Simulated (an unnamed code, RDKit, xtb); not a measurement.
# Si2N2H8O: which of the isomers drawn lies lowest?

Which of a sample of isomers of Si2N2H8O is the most stable in the gas at 298.15 K, and what are its properties? The sample is small against all isomers, and the most stable one of this formula need not be in it.

The funnel: GFN2-xTB relaxations, single points with a density functional, relaxations at B3LYP-D3(BJ)/def2-SVP, harmonic vibrations (at GFN2-xTB), and a last energy at a higher level. All values are calculated.

## 1. Possible bonding patterns

Isomers were taken from a list of plausible structures; this is a sample, not all of them. That gives 4 candidates.

```tsv
label	SMILES	spin
c232	N[SiH](N)O[SiH3]	singlet
c348	N[SiH2]N[SiH2]O	singlet
c641	N[Si@H](O)N[SiH3]	singlet
c665	N[SiH2]O[SiH2]N	singlet
```

Candidates are built by distance geometry, with a force field where one applies, in up to four conformers (letters a to d).

## 2. Cheap relaxation of all starts

All 12 starts are relaxed the same way. One of them, c641d (taken from a list of plausible isomers, embedded by distance geometry and MMFF94), in full:

start.xyz

```xyz
13
c641d
N      0.510100    -0.302485     1.553591
N     -1.759589     0.672446     0.622448
O     -0.585507     1.700500     2.757877
Si    -0.285835     1.144413     1.243756
Si    -1.730542     0.603203    -1.056096
H      1.178052    -0.156342     2.277640
H     -0.177187    -0.973375     1.874233
H      0.488126     2.126504     0.421463
H     -1.181922     1.112334     3.253078
H     -2.414056     1.383757     0.890453
H     -3.118103     0.244635    -1.462092
H     -1.403210     1.974979    -1.585288
H     -0.770944    -0.426168    -1.538529
```

On the command line:

```sh
$ xtb start.xyz --gfn 2 --opt
```

Output, cut to the lines that bear on the results:

```text
* xtb version 6.7.1
[...]
          :  # basis functions                  40          :
[...]
          :  # electrons                        32          :
[...]
          :  Hamiltonian                  GFN2-xTB          :
[...]
          :  net charge                          0          :
          :  unpaired electrons                  0          :
[...]
   *** convergence criteria satisfied after 13 iterations ***
[...]
   *** GEOMETRY OPTIMIZATION CONVERGED AFTER 51 ITERATIONS ***
[...]
   *** convergence criteria satisfied after 3 iterations ***
[...]
         ::                     SUMMARY                     ::
         :::::::::::::::::::::::::::::::::::::::::::::::::::::
         :: total energy             -17.561205146065 Eh    ::
         :: gradient norm              0.000517600663 Eh/a0 ::
         :: HOMO-LUMO gap              5.453896836732 eV    ::
         ::.................................................::
         :: SCC energy               -17.733265595002 Eh    ::
         :: -> isotropic ES            0.076068926564 Eh    ::
         :: -> anisotropic ES          0.005559481334 Eh    ::
         :: -> anisotropic XC          0.001928799827 Eh    ::
         :: -> dispersion             -0.008776996297 Eh    ::
         :: repulsion energy           0.172060448937 Eh    ::
         :: add. restraining           0.000000000000 Eh    ::
         :: total charge              -0.000000000000 e     ::
         :::::::::::::::::::::::::::::::::::::::::::::::::::::
[...]
        16        2.0000           -0.3700960             -10.0708 (HOMO)
        17                         -0.1696690              -4.6169 (LUMO)
[...]
          | TOTAL ENERGY              -17.561205146065 Eh   |
          | GRADIENT NORM               0.000517600663 Eh/α |
          | HOMO-LUMO GAP               5.453896836732 eV   |
           -------------------------------------------------
[...]
```

## 3. What the search left

12 of the 12 relaxations converged. 12 distinct structures remain:

```tsv
label	start	SMILES after	spin	energy (kcal/mol)
c665b	drawn	N[SiH2]O[SiH2]N	singlet	0.0
c665c	drawn	N[SiH2]O[SiH2]N	singlet	0.3
c665a	drawn	N[SiH2]O[SiH2]N	singlet	0.5
c232a	drawn	N[SiH](N)O[SiH3]	singlet	2.5
c232b	drawn	N[SiH](N)O[SiH3]	singlet	2.9
c348c	drawn	N[SiH2]N[SiH2]O	singlet	15.4
c348a	drawn	N[SiH2]N[SiH2]O	singlet	17.8
c641d	drawn	N[Si@H](O)N[SiH3]	singlet	19.0
c348b	drawn	N[SiH2]N[SiH2]O	singlet	19.4
c641b	drawn	N[Si@H](O)N[SiH3]	singlet	19.4
c641a	drawn	N[Si@H](O)N[SiH3]	singlet	20.0
c641c	drawn	N[Si@H](O)N[SiH3]	singlet	20.5
```

## 4. Single points on the low minima

A choice of the minima (the low ones first, few conformers of a pattern, up to a cap) and the lowest that fell apart get a single point at r2SCAN-D4/def2-SVP on the tight-binding geometry, and one at HF/STO-3G for comparison. The lowest singlets are also tried as triplets at the same geometry (label ending in t). Within 30 kcal/mol but not screened, among others: c665a, c348b, c641a, c641c. The first, c665b:

input.yaml

```yaml
crystal:
  periodic: [false, false, false]
  atoms:
    - {symbol: N, position_ang: [-0.475559, -1.508144, 2.551950]}
    - {symbol: "N", position_ang: [2.349215, 2.045500, 1.244931]}
    - {symbol: O, position_ang: [0.610741, 0.122651, 0.801121]}
    - {symbol: Si, position_ang: [-0.561740, -0.981941, 0.916223]}
    - {symbol: Si, position_ang: [1.582774, 1.134108, 0.002174]}
    - {symbol: H, position_ang: [-1.150537, -2.176729, 2.880523]}
    - {symbol: H, position_ang: [-0.285768, -0.823345, 3.265812]}
    - {symbol: H, position_ang: [-0.251029, -2.136084, 0.076591]}
    - {symbol: H, position_ang: [-1.805564, -0.319775, 0.504806]}
    - {symbol: H, position_ang: [0.792859, 2.072692, -0.790299]}
    - {symbol: H, position_ang: [2.457453, 0.303974, -0.835199]}
    - {symbol: H, position_ang: [2.632198, 1.563536, 2.083033]}
    - {symbol: H, position_ang: [3.044384, 2.723814, 0.983314]}
basis:
  gaussian: {orbitals: def2-SVP}
magnetization: {spin_polarized: false, initial_magnetization: 0}
hamiltonian: {xc: r2scan, dispersion: d4}
scf: {lower_state_search: off}
```

On the command line:

```sh
$ dft run input.yaml --threads 2 --pin off --max-ram 4350MiB --events-out events.jsonl --progress --plain --runs-dir runs
```

Output, cut to the lines that bear on the results:

```text
Warning: RAYON_NUM_THREADS=2 ignored (pool sized by the plan → 2); use --threads N
Functional definition: r2SCAN
  name "r2SCAN"
[...]
1343 factors; their error is unknown
[...]
mean field -20902.91787544 eV, -768.1680634157 hartree, gradient 2.7e-6 eV, S^2 0.000000; 0 other end points of the search recorded, 0 dependent functions left out
reference -20902.91788771 eV, -768.1680638669 hartree; 29, 29 occupied and 89, 89 virtual orbitals, 1343 factors
Total energy: -20902.98843135 eV, -768.1706562977 hartree
Checks for a lower state left out: stability, starts, cluster_reference, orbital_swaps, neighbouring_geometries, increment
```

Run time: 2.9 s. Hardware: 2 threads of Intel Xeon at 2.70GHz, shared host; peak memory 0.15 GiB.

Relative energies in kcal/mol, each column from its lowest structure that stays in one piece:

```tsv
label	SMILES	spin	GFN2-xTB	HF/STO-3G	r2SCAN-D4/def2-SVP
c232a	N[SiH](N)O[SiH3]	singlet	2.5	0.0	0.0
c232b	N[SiH](N)O[SiH3]	singlet	2.9	2.2	3.0
c665b	N[SiH2]O[SiH2]N	singlet	0.0	4.9	4.5
c665c	N[SiH2]O[SiH2]N	singlet	0.3	4.9	4.8
c348c	N[SiH2]N[SiH2]O	singlet	15.4	3.0	8.4
c641b	N[Si@H](O)N[SiH3]	singlet	19.4	0.8	9.7
c641d	N[Si@H](O)N[SiH3]	singlet	19.0	2.9	10.5
c348a	N[SiH2]N[SiH2]O	singlet	17.8	5.9	14.1
c665bt	N[SiH2]O[SiH2]N	triplet	–	–	149.9
c232at	N[SiH](N)O[SiH3]	triplet	–	–	153.9
```

(Part 1 of 3 ends here.)
